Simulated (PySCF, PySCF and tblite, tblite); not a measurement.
# C6H9N: a scan of pyramidal angle, part 3 of 4

PySCF and tblite. Atoms count from 0.

### Step 14. Couplings, coordinate held at -43.5: B3LYP/pcJ-1+6-31G*

Job settings and geometry (Å):

```
{"job": {"kind": "j", "xc": "B3LYP", "basis": {"default": "6-31G*", "H": "pcJ-1", "N": "pcJ-1"}, "nuclei": ["H", "N"], "every": 2, "pop": false}, "charge": 0, "multiplicity": 1}
N     -2.843566     0.250508    -0.654976
C     -1.653220    -0.572038    -0.374762
C     -0.474602     0.271452    -0.132803
C      0.073012     1.453252     0.029500
C      0.983514     0.287680     0.135557
C      2.246187    -0.223236    -0.434681
C      1.971445    -0.296986     1.065555
H     -2.982948     0.784493     0.204928
H     -3.621829    -0.409126    -0.606915
H     -1.782379    -1.242488     0.493252
H     -1.462896    -1.203888    -1.251626
H     -0.020221     2.510792     0.057788
H      2.995093     0.477228    -0.775869
H      2.238103    -1.148133    -0.993989
H      2.538567     0.356241     1.713749
H      1.786288    -1.271188     1.496301
```

Log:

```text
coarse grid: 13160 points
cycle   1  E = -288.6448944431  dE =  1.148e+00  |g| = 5.102e-01  |ddm| = 3.545e+00
cycle   2  E = -288.6230366879  dE =  2.186e-02  |g| = 6.125e-01  |ddm| = 1.124e+00
cycle   3  E = -288.7128587764  dE = -8.982e-02  |g| = 7.431e-02  |ddm| = 6.160e-01
cycle   4  E = -288.7137472468  dE = -8.885e-04  |g| = 3.653e-02  |ddm| = 8.722e-02
cycle   5  E = -288.7140217582  dE = -2.745e-04  |g| = 1.461e-02  |ddm| = 4.198e-02
cycle   6  E = -288.7140713848  dE = -4.963e-05  |g| = 3.991e-03  |ddm| = 1.606e-02
cycle   7  E = -288.7140753877  dE = -4.003e-06  |g| = 2.527e-04  |ddm| = 4.122e-03
final grid: 126592 points
cycle   8  E = -288.6717795382  dE = -4.139e-05  |g| = 6.646e-03  |ddm| = 2.465e-02
cycle   9  E = -288.6717762688  dE =  3.269e-06  |g| = 7.680e-03  |ddm| = 1.413e-02
cycle  10  E = -288.6717910297  dE = -1.476e-05  |g| = 8.760e-04  |ddm| = 7.471e-03
cycle  11  E = -288.6717911766  dE = -1.469e-07  |g| = 3.821e-04  |ddm| = 1.100e-03
cycle  12  E = -288.6717912080  dE = -3.139e-08  |g| = 1.561e-04  |ddm| = 4.462e-04
cycle  13  E = -288.6717912138  dE = -5.784e-09  |g| = 2.013e-05  |ddm| = 1.436e-04
cycle  14  E = -288.6717912138  dE = -8.265e-11  |g| = 4.708e-06  |ddm| = 2.045e-05
converged SCF energy = -288.6717912138

Indirect spin-spin couplings (Hz)
  i      j    bonds     total        FC       PSO       DSO        SD
  0 N    7 H    1    -53.781   -50.467    -2.991    -0.225    -0.099
  0 N    8 H    1    -53.578   -50.187    -3.078    -0.208    -0.105
  0 N    9 H    2      0.145     0.075    -0.139     0.149     0.059
  0 N   10 H    2     -4.178    -4.093    -0.184     0.087     0.012
  0 N   11 H    4     -0.327    -0.340    -0.032     0.029     0.016
  0 N   13 H    5     -0.153    -0.178    -0.027     0.056    -0.004
  0 N   15 H    5     -0.192    -0.215    -0.036     0.063    -0.004
  7 H    8 H    2    -15.504   -16.246     4.232    -3.489         -
  7 H    9 H    3      2.510     2.684     0.352    -0.526         -
  7 H   10 H    3     15.559    16.114     3.048    -3.603         -
  7 H   12 H    6     -0.229     0.008     0.577    -0.815         -
  7 H   13 H    6     -0.210     0.000     0.595    -0.806         -
  7 H   14 H    6     -0.205    -0.017     0.313    -0.501         -
  7 H   15 H    6     -0.166    -0.019     0.261    -0.408         -
  8 H    9 H    3      4.987     5.074     0.098    -0.185         -
  8 H   10 H    3      1.761     1.918     0.720    -0.877         -
  9 H   10 H    2    -20.146   -19.732     1.670    -2.083         -
  9 H   11 H    4     -4.180    -3.637     1.010    -1.554         -
  9 H   12 H    5     -0.658    -0.308     0.778    -1.127         -
  9 H   13 H    5      0.282     0.357     0.113    -0.188         -
  9 H   14 H    5     -0.529    -0.297     0.447    -0.680         -
  9 H   15 H    5      0.258     0.082    -0.508     0.684         -
 10 H   11 H    4     -3.622    -3.062     1.032    -1.592         -
 10 H   12 H    5     -0.517    -0.280     0.463    -0.700         -
 10 H   13 H    5      0.176    -0.002    -0.514     0.692         -
 10 H   14 H    5     -0.594    -0.245     0.773    -1.122         -
 10 H   15 H    5      0.408     0.471     0.082    -0.146         -
 11 H   12 H    4      0.906     1.081     0.375    -0.550         -
 11 H   13 H    4      1.182     1.734     1.109    -1.661         -
 11 H   14 H    4      0.826     1.003     0.379    -0.556         -
 11 H   15 H    4      1.188     1.741     1.113    -1.666         -
 12 H   13 H    2     -7.217    -6.652     2.395    -2.960         -
 12 H   14 H    3      9.804     9.785     0.394    -0.375         -
 12 H   15 H    3      4.319     5.097     1.933    -2.711         -
 13 H   14 H    3      4.388     5.167     1.937    -2.716         -
 13 H   15 H    3      9.928     9.902     0.367    -0.342         -
 14 H   15 H    2     -7.135    -6.577     2.393    -2.951         -
```

It took 31 s on 1 thread of Intel Xeon Platinum 8488C, shared host; peak memory 0.87 GiB.

In short: HOMO -5.76 eV, LUMO 0.49 eV; dipole 1.86 D.

### Step 15. Couplings, coordinate held at 0.4: B3LYP/pcJ-1+6-31G*

Job settings and geometry (Å):

```
{"job": {"kind": "j", "xc": "B3LYP", "basis": {"default": "6-31G*", "H": "pcJ-1", "N": "pcJ-1"}, "nuclei": ["H", "N"], "every": 2, "pop": false}, "charge": 0, "multiplicity": 1}
N     -2.893938     0.096019    -0.398218
C     -1.671095    -0.625253    -0.228312
C     -0.479322     0.241136    -0.070167
C      0.069440     1.432011    -0.001099
C      0.990946     0.278684     0.131481
C      2.231404    -0.256282    -0.466045
C      2.023668    -0.247872     1.047011
H     -3.439146     0.363516     0.392345
H     -3.210895     0.350355    -1.308481
H     -1.740610    -1.271629     0.657431
H     -1.502826    -1.281188    -1.093550
H     -0.021883     2.490455    -0.019049
H      2.957458     0.429523    -0.880172
H      2.208583    -1.212978    -0.969656
H      2.613224     0.442696     1.634001
H      1.863247    -1.198850     1.536199
```

Log:

```text
coarse grid: 13160 points
cycle   1  E = -288.6388272170  dE =  1.191e+00  |g| = 5.250e-01  |ddm| = 3.563e+00
cycle   2  E = -288.6164865098  dE =  2.234e-02  |g| = 6.306e-01  |ddm| = 1.097e+00
cycle   3  E = -288.7094113243  dE = -9.292e-02  |g| = 6.424e-02  |ddm| = 5.957e-01
cycle   4  E = -288.7100787267  dE = -6.674e-04  |g| = 3.380e-02  |ddm| = 8.727e-02
cycle   5  E = -288.7103153464  dE = -2.366e-04  |g| = 1.365e-02  |ddm| = 3.984e-02
cycle   6  E = -288.7103599277  dE = -4.458e-05  |g| = 2.989e-03  |ddm| = 1.448e-02
cycle   7  E = -288.7103621997  dE = -2.272e-06  |g| = 4.760e-04  |ddm| = 3.645e-03
final grid: 126592 points
cycle   8  E = -288.6685429300  dE = -4.026e-05  |g| = 6.723e-03  |ddm| = 2.298e-02
cycle   9  E = -288.6685395509  dE =  3.379e-06  |g| = 7.889e-03  |ddm| = 1.353e-02
cycle  10  E = -288.6685542916  dE = -1.474e-05  |g| = 7.434e-04  |ddm| = 6.949e-03
cycle  11  E = -288.6685544004  dE = -1.088e-07  |g| = 2.784e-04  |ddm| = 9.241e-04
cycle  12  E = -288.6685544149  dE = -1.442e-08  |g| = 1.402e-04  |ddm| = 3.526e-04
cycle  13  E = -288.6685544197  dE = -4.843e-09  |g| = 1.539e-05  |ddm| = 1.350e-04
cycle  14  E = -288.6685544198  dE = -4.843e-11  |g| = 4.170e-06  |ddm| = 1.715e-05
converged SCF energy = -288.6685544198

Indirect spin-spin couplings (Hz)
  i      j    bonds     total        FC       PSO       DSO        SD
  0 N    7 H    1   -102.278   -98.695    -2.837    -0.299    -0.447
  0 N    8 H    1   -102.298   -98.715    -2.837    -0.299    -0.447
  0 N    9 H    2      0.387     0.465    -0.184     0.102     0.005
  0 N   10 H    2      0.394     0.472    -0.185     0.102     0.005
  0 N   11 H    4     -0.522    -0.560    -0.003     0.038     0.003
  0 N   13 H    5     -0.184    -0.218    -0.024     0.058    -0.000
  0 N   15 H    5     -0.186    -0.219    -0.024     0.058    -0.000
  7 H    8 H    2     10.735     9.491     7.488    -6.245         -
  7 H    9 H    3      5.865     5.901     0.503    -0.539         -
  7 H   10 H    3     10.087    10.504     3.213    -3.630         -
  7 H   12 H    6     -0.243    -0.017     0.701    -0.928         -
  7 H   13 H    6     -0.196    -0.015     0.675    -0.856         -
  7 H   14 H    6     -0.154     0.030     0.459    -0.643         -
  8 H    9 H    3     10.018    10.435     3.209    -3.626         -
  8 H   10 H    3      5.913     5.948     0.500    -0.535         -
  8 H   12 H    6     -0.153     0.031     0.461    -0.645         -
  8 H   14 H    6     -0.242    -0.016     0.703    -0.929         -
  8 H   15 H    6     -0.195    -0.015     0.676    -0.856         -
  9 H   10 H    2    -21.467   -21.043     1.626    -2.051         -
  9 H   11 H    4     -3.775    -3.236     1.026    -1.565         -
  9 H   12 H    5     -0.683    -0.341     0.774    -1.116         -
  9 H   13 H    5      0.211     0.272     0.093    -0.154         -
  9 H   14 H    5     -0.506    -0.279     0.454    -0.682         -
  9 H   15 H    5      0.248     0.065    -0.515     0.699         -
 10 H   11 H    4     -3.774    -3.235     1.026    -1.565         -
 10 H   12 H    5     -0.506    -0.278     0.455    -0.682         -
 10 H   13 H    5      0.248     0.066    -0.512     0.694         -
 10 H   14 H    5     -0.684    -0.342     0.774    -1.116         -
 10 H   15 H    5      0.210     0.271     0.094    -0.155         -
 11 H   12 H    4      0.871     1.042     0.372    -0.543         -
 11 H   13 H    4      1.197     1.749     1.113    -1.664         -
 11 H   14 H    4      0.868     1.039     0.372    -0.543         -
 11 H   15 H    4      1.197     1.749     1.112    -1.664         -
 12 H   13 H    2     -6.891    -6.332     2.396    -2.955         -
 12 H   14 H    3      9.620     9.603     0.399    -0.382         -
 12 H   15 H    3      4.226     5.003     1.935    -2.712         -
 13 H   14 H    3      4.204     4.981     1.933    -2.710         -
 13 H   15 H    3      9.776     9.742     0.359    -0.326         -
 14 H   15 H    2     -6.890    -6.331     2.396    -2.955         -
```

Run time: 31 s. Hardware: 1 thread of Intel Xeon Platinum 8488C, shared host; peak memory 0.88 GiB.

In short: HOMO -5.59 eV, LUMO 0.70 eV; dipole 1.59 D.

### Step 16. Couplings, coordinate held at 43.7: B3LYP/pcJ-1+6-31G*

Job settings and geometry (Å):

```
{"job": {"kind": "j", "xc": "B3LYP", "basis": {"default": "6-31G*", "H": "pcJ-1", "N": "pcJ-1"}, "nuclei": ["H", "N"], "every": 2, "pop": false}, "charge": 0, "multiplicity": 1}
N     -2.980241    -0.051259    -0.404474
C     -1.690377    -0.734460    -0.225802
C     -0.536479     0.166613    -0.075755
C     -0.039362     1.381442    -0.016269
C      0.930325     0.267662     0.122224
C      2.184336    -0.231633    -0.475385
C      1.979320    -0.222020     1.038008
H     -3.025674     0.603789     0.378674
H     -2.816166     0.590729    -1.182497
H     -1.761808    -1.378280     0.659493
H     -1.525852    -1.390754    -1.089352
H     -0.175605     2.435523    -0.042271
H      2.890052     0.472508    -0.893201
H      2.185392    -1.189284    -0.977123
H      2.549605     0.488353     1.619896
H      1.844725    -1.173443     1.533457
```

Log:

```text
coarse grid: 13160 points
cycle   1  E = -288.6504526893  dE =  1.146e+00  |g| = 5.013e-01  |ddm| = 3.543e+00
cycle   2  E = -288.6312182492  dE =  1.923e-02  |g| = 5.969e-01  |ddm| = 1.159e+00
cycle   3  E = -288.7157810030  dE = -8.456e-02  |g| = 7.722e-02  |ddm| = 6.286e-01
cycle   4  E = -288.7168320600  dE = -1.051e-03  |g| = 3.445e-02  |ddm| = 9.242e-02
cycle   5  E = -288.7170783532  dE = -2.463e-04  |g| = 1.409e-02  |ddm| = 4.155e-02
cycle   6  E = -288.7171234272  dE = -4.507e-05  |g| = 4.284e-03  |ddm| = 1.597e-02
cycle   7  E = -288.7171281478  dE = -4.721e-06  |g| = 2.897e-04  |ddm| = 4.850e-03
final grid: 126592 points
cycle   8  E = -288.6746358530  dE = -4.270e-05  |g| = 6.699e-03  |ddm| = 2.747e-02
cycle   9  E = -288.6746326977  dE =  3.155e-06  |g| = 7.716e-03  |ddm| = 1.418e-02
cycle  10  E = -288.6746474186  dE = -1.472e-05  |g| = 8.555e-04  |ddm| = 7.576e-03
cycle  11  E = -288.6746475667  dE = -1.481e-07  |g| = 3.360e-04  |ddm| = 1.127e-03
cycle  12  E = -288.6746475899  dE = -2.324e-08  |g| = 1.530e-04  |ddm| = 4.117e-04
cycle  13  E = -288.6746475956  dE = -5.674e-09  |g| = 2.053e-05  |ddm| = 1.481e-04
cycle  14  E = -288.6746475957  dE = -8.890e-11  |g| = 5.316e-06  |ddm| = 2.168e-05
converged SCF energy = -288.6746475957

Indirect spin-spin couplings (Hz)
  i      j    bonds     total        FC       PSO       DSO        SD
  0 N    7 H    1    -54.542   -51.205    -3.010    -0.224    -0.102
  0 N    8 H    1    -54.534   -51.197    -3.011    -0.224    -0.102
  0 N    9 H    2     -3.548    -3.473    -0.177     0.092     0.011
  0 N   10 H    2     -3.537    -3.462    -0.178     0.092     0.011
  0 N   11 H    4     -0.188    -0.236    -0.032     0.056     0.024
  7 H    8 H    2    -15.616   -16.417     4.077    -3.276         -
  7 H    9 H    3      2.745     2.862     0.565    -0.682         -
  7 H   10 H    3     15.703    16.262     3.051    -3.610         -
  7 H   12 H    6     -0.234     0.013     0.553    -0.800         -
  7 H   13 H    6     -0.212     0.007     0.571    -0.790         -
  7 H   14 H    6     -0.212    -0.020     0.291    -0.482         -
  7 H   15 H    6     -0.174    -0.029     0.239    -0.383         -
  8 H    9 H    3     15.702    16.262     3.051    -3.610         -
  8 H   10 H    3      2.778     2.894     0.560    -0.676         -
  8 H   12 H    6     -0.212    -0.020     0.291    -0.483         -
  8 H   13 H    6     -0.174    -0.030     0.238    -0.383         -
  8 H   14 H    6     -0.234     0.013     0.554    -0.801         -
  8 H   15 H    6     -0.212     0.007     0.572    -0.791         -
  9 H   10 H    2    -21.841   -21.411     1.660    -2.090         -
  9 H   11 H    4     -3.807    -3.251     1.021    -1.576         -
  9 H   12 H    5     -0.663    -0.313     0.775    -1.126         -
  9 H   13 H    5      0.276     0.348     0.100    -0.172         -
  9 H   14 H    5     -0.517    -0.280     0.458    -0.695         -
  9 H   15 H    5      0.231     0.057    -0.508     0.682         -
 10 H   11 H    4     -3.797    -3.242     1.020    -1.576         -
 10 H   12 H    5     -0.517    -0.280     0.459    -0.696         -
 10 H   13 H    5      0.231     0.058    -0.506     0.680         -
 10 H   14 H    5     -0.663    -0.313     0.775    -1.126         -
 10 H   15 H    5      0.274     0.346     0.099    -0.170         -
 11 H   12 H    4      0.843     1.020     0.377    -0.554         -
 11 H   13 H    4      1.166     1.717     1.109    -1.660         -
 11 H   14 H    4      0.839     1.017     0.378    -0.555         -
 11 H   15 H    4      1.167     1.718     1.109    -1.661         -
 12 H   13 H    2     -7.185    -6.617     2.393    -2.961         -
 12 H   14 H    3      9.789     9.774     0.396    -0.381         -
 12 H   15 H    3      4.379     5.159     1.936    -2.716         -
 13 H   14 H    3      4.371     5.151     1.935    -2.716         -
 13 H   15 H    3      9.905     9.880     0.364    -0.339         -
 14 H   15 H    2     -7.166    -6.597     2.394    -2.963         -
```

It took 32 s on 1 thread of Intel Xeon Platinum 8488C, shared host; peak memory 0.88 GiB.

Key values: HOMO -5.92 eV, LUMO 0.33 eV; dipole 1.10 D.

### Step 17. Couplings, coordinate held at -25.8: B3LYP/pcJ-1+6-31G*

Job settings and geometry (Å):

```
{"job": {"kind": "j", "xc": "B3LYP", "basis": {"default": "6-31G*", "H": "pcJ-1", "N": "pcJ-1"}, "nuclei": ["H", "N"], "every": 2, "pop": false}, "charge": 0, "multiplicity": 1}
N     -2.857547     0.234015    -0.404026
C     -1.659981    -0.562244    -0.233742
C     -0.466128     0.290351    -0.069333
C      0.107110     1.468313     0.004697
C      1.003301     0.294397     0.133651
C      2.229524    -0.272080    -0.465183
C      2.021204    -0.264089     1.047526
H     -3.502695     0.217521     0.366571
H     -3.312741     0.151233    -1.296153
H     -1.731530    -1.217971     0.646463
H     -1.491061    -1.214980    -1.101368
H      0.034699     2.527794    -0.009830
H      2.975748     0.393851    -0.875335
H      2.178846    -1.225482    -0.972910
H      2.629807     0.406969     1.637400
H      1.833682    -1.211856     1.533120
```

Log:

```text
coarse grid: 13160 points
cycle   1  E = -288.6406718719  dE =  1.172e+00  |g| = 5.235e-01  |ddm| = 3.559e+00
cycle   2  E = -288.6187026922  dE =  2.197e-02  |g| = 6.259e-01  |ddm| = 1.185e+00
cycle   3  E = -288.7114136379  dE = -9.271e-02  |g| = 6.730e-02  |ddm| = 6.395e-01
cycle   4  E = -288.7121226703  dE = -7.090e-04  |g| = 3.489e-02  |ddm| = 8.779e-02
cycle   5  E = -288.7123718692  dE = -2.492e-04  |g| = 1.408e-02  |ddm| = 4.086e-02
cycle   6  E = -288.7124188742  dE = -4.701e-05  |g| = 3.404e-03  |ddm| = 1.524e-02
cycle   7  E = -288.7124217950  dE = -2.921e-06  |g| = 3.423e-04  |ddm| = 3.664e-03
final grid: 126592 points
cycle   8  E = -288.6705111431  dE = -4.069e-05  |g| = 6.837e-03  |ddm| = 2.323e-02
cycle   9  E = -288.6705073477  dE =  3.795e-06  |g| = 8.076e-03  |ddm| = 1.420e-02
cycle  10  E = -288.6705230072  dE = -1.566e-05  |g| = 8.500e-04  |ddm| = 7.422e-03
cycle  11  E = -288.6705231458  dE = -1.386e-07  |g| = 3.529e-04  |ddm| = 1.047e-03
cycle  12  E = -288.6705231710  dE = -2.519e-08  |g| = 1.642e-04  |ddm| = 4.349e-04
cycle  13  E = -288.6705231774  dE = -6.473e-09  |g| = 1.630e-05  |ddm| = 1.532e-04
cycle  14  E = -288.6705231775  dE = -5.389e-11  |g| = 4.043e-06  |ddm| = 1.773e-05
converged SCF energy = -288.6705231775

Indirect spin-spin couplings (Hz)
  i      j    bonds     total        FC       PSO       DSO        SD
  0 N    7 H    1    -82.441   -78.988    -2.869    -0.263    -0.321
  0 N    8 H    1    -82.667   -79.211    -2.870    -0.262    -0.324
  0 N    9 H    2      0.819     0.910    -0.217     0.120     0.006
  0 N   10 H    2      0.796     0.901    -0.226     0.117     0.004
  0 N   11 H    4     -0.618    -0.649     0.005     0.028    -0.001
  0 N   12 H    5     -0.249    -0.284    -0.044     0.080    -0.002
  0 N   13 H    5     -0.344    -0.375    -0.025     0.057    -0.001
  0 N   14 H    5     -0.252    -0.287    -0.045     0.080    -0.001
  0 N   15 H    5     -0.357    -0.388    -0.026     0.057    -0.001
  7 H    8 H    2     -1.005    -2.040     6.443    -5.409         -
  7 H    9 H    3     10.796    10.758     0.083    -0.045         -
  7 H   10 H    3      5.848     6.302     2.724    -3.177         -
  7 H   12 H    6     -0.205     0.018     0.746    -0.969         -
  8 H    9 H    3      4.409     4.860     2.602    -3.053         -
  8 H   10 H    3     11.094    11.040     0.055    -0.000         -
  8 H   14 H    6     -0.193     0.029     0.755    -0.977         -
  9 H   10 H    2    -21.622   -21.224     1.623    -2.021         -
  9 H   11 H    4     -3.876    -3.331     1.033    -1.578         -
  9 H   12 H    5     -0.678    -0.333     0.775    -1.120         -
  9 H   13 H    5      0.248     0.305     0.075    -0.132         -
  9 H   14 H    5     -0.520    -0.289     0.456    -0.687         -
  9 H   15 H    5      0.251     0.060    -0.540     0.731         -
 10 H   11 H    4     -3.906    -3.363     1.029    -1.572         -
 10 H   12 H    5     -0.525    -0.295     0.452    -0.682         -
 10 H   13 H    5      0.244     0.053    -0.541     0.732         -
 10 H   14 H    5     -0.676    -0.330     0.776    -1.122         -
 10 H   15 H    5      0.264     0.324     0.083    -0.144         -
 11 H   12 H    4      0.913     1.089     0.380    -0.556         -
 11 H   13 H    4      1.231     1.783     1.112    -1.665         -
 11 H   14 H    4      0.911     1.087     0.379    -0.555         -
 11 H   15 H    4      1.228     1.780     1.112    -1.664         -
 12 H   13 H    2     -6.848    -6.289     2.397    -2.956         -
 12 H   14 H    3      9.613     9.594     0.398    -0.380         -
 12 H   15 H    3      4.203     4.980     1.934    -2.711         -
 13 H   14 H    3      4.209     4.987     1.933    -2.710         -
 13 H   15 H    3      9.771     9.737     0.359    -0.325         -
 14 H   15 H    2     -6.881    -6.324     2.396    -2.953         -
```

It took 31 s on 1 thread of Intel Xeon Platinum 8488C, shared host; peak memory 0.88 GiB.

Key values: HOMO -5.56 eV, LUMO 0.70 eV; dipole 2.08 D.

(Continued in part 4 of 4.)
